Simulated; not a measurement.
**TiGe2: one candidate structure**

Where does TiGe2 go from the start given, CaC2 type (I4/mmm, No. 139)?

Computed with an electronic-structure code (DFT PBE, scalar-relativistic, plane waves, PAW, unless a step's input says otherwise).

1 further run of the same task is left out (it didn't finish).

### 1 Starting point

It takes space group I4/mmm (No. 139, tetragonal). The conventional cell has a = 3.915 Å, b = 3.915 Å, c = 6.421 Å, α = 90.00°, β = 90.00°, γ = 90.00°. Around Ti (site symmetry 4/mmm) lie 10 Ge at 2.61 to 2.83 Å. Ge (site symmetry 4mm) has 1 Ge at 1.19 Å as nearest neighbours.

As a file:

```cif
data_structure
_symmetry_space_group_name_H-M 'P 1'
_symmetry_Int_Tables_number 1
_cell_length_a 4.2391
_cell_length_b 4.2391
_cell_length_c 4.2391
_cell_angle_alpha 124.999
_cell_angle_beta 124.999
_cell_angle_gamma 81.541
_cell_volume 49.20
loop_
_atom_site_label
_atom_site_type_symbol
_atom_site_fract_x
_atom_site_fract_y
_atom_site_fract_z
_atom_site_occupancy
Ti1 Ti 0.00000 0.00000 0.00000 1
Ge1 Ge 0.59300 0.59300 0.00000 1
Ge2 Ge 0.40700 0.40700 0.00000 1
```

### 2 Probe: one point at the start

input.yaml reads:

```yaml
crystal:
  lattice:
    - [-1.9574361557, 1.9574361557, 3.2103965741]
    - [1.9574361557, -1.9574361557, 3.2103965741]
    - [1.9574361557, 1.9574361557, -3.2103965741]
  atoms:
    - { symbol: Ti, position: [0.0, 0.0, 0.0] }
    - { symbol: Ge, position: [0.593, 0.593, 0.0] }
    - { symbol: Ge, position: [0.407, 0.407, 0.0] }
basis:
  ecutwfc: 420
kpoints:
  mp_grid: { grid: [6, 6, 6] }
hamiltonian:
  xc: pbe
scf:
  occupations: { method: gaussian, width: 0.1 }
  lower_state_search: "off"
output:
  forces: true
  stress: true
  eigenvalues: true
```

Command:

```console
> dft run input.yaml --threads 1 --pin off --max-ram 2560MiB --backend cpu --events-out ev --progress --plain --runs-dir out
```

The program printed, shortened:

```text
Warning: RAYON_NUM_THREADS=1 ignored (pool sized by the plan → 1); use --threads N
[...]
Pseudopotentials: kind: paw
Pseudopotential: Ti, paw, valence charge 12, recommended cutoff 420 eV (normal), Ti.paw
Pseudopotential: Ge, paw, valence charge 14, recommended cutoff 420 eV (normal), Ge.paw
Functional definition: PBE
[...]
Crystal: 3 atoms, lattice volume = 49.203 Å³
Basis set: ecut = 420 eV, 951 PW (Γ), exchange–correlation on 60×60×60 points (8 copies of the dense FFT grid, shifted against one another)
Bands: 24, of which v1, the nominal top of the filled ones, is band 20 counted from 1 (19 counted from 0)
Symmetry: 16 space group operations
Space group: I4/mmm (ITA 139), of the structure as read, at distance tolerance 3.7e-5 Å
[...]
SCF iter   9: F=-11043.794004 eV  HF=-11043.794004 eV  |F-HF|=1.12e-9  |Δ(HF+E_count)|=   1.23e-8  Δρ=3.33e-6  dr2=3.39e-9  ethr=2.50e-10  ⟨swp⟩=5.5  Hψ=3114  notcnv=0
[...]
SCF converged after 9 iterations
Free energy (F): -11043.794004 eV
[...]
E sigma→0 (E₀):  -11043.784277 eV
Entropy (-TS):   -0.019454 eV (-6.485 meV/atom)
Fermi energy:    13.822585 eV
[...]
--- Forces (eV/Å), atoms counted from 1 ---
  atom   1  Ti     0.00000000    -0.00000000     0.00000000
  atom   2  Ge    -0.00000000     0.00000000   173.76932835
  atom   3  Ge     0.00000000    -0.00000000  -173.76932835
[...]
--- Stress (GPa, compression-positive) ---
       -3.219335       0.000000       0.000000
        0.000000      -3.219335      -0.000000
        0.000000      -0.000000     683.580534
  P = ⅓ Tr σ = 225.7140 GPa (2257.140 kbar)
--- Band table (eV; the first three rows and the last of 30) ---
[... band rows left out ...]
[...]
```

Wall time 4.2 s (1 thread of Intel Xeon Platinum 8259CL at 2.50GHz (Skylake/Cascade Lake), shared host); peak memory 0.4 GiB.

From the probe: pressure 225.7 GPa, largest force 173.77 eV/Å, gap on this mesh none (metal). With stress or forces this large, a rough relaxation on a coarse mesh goes ahead of the careful one.

(Part 1 of 3 ends here.)
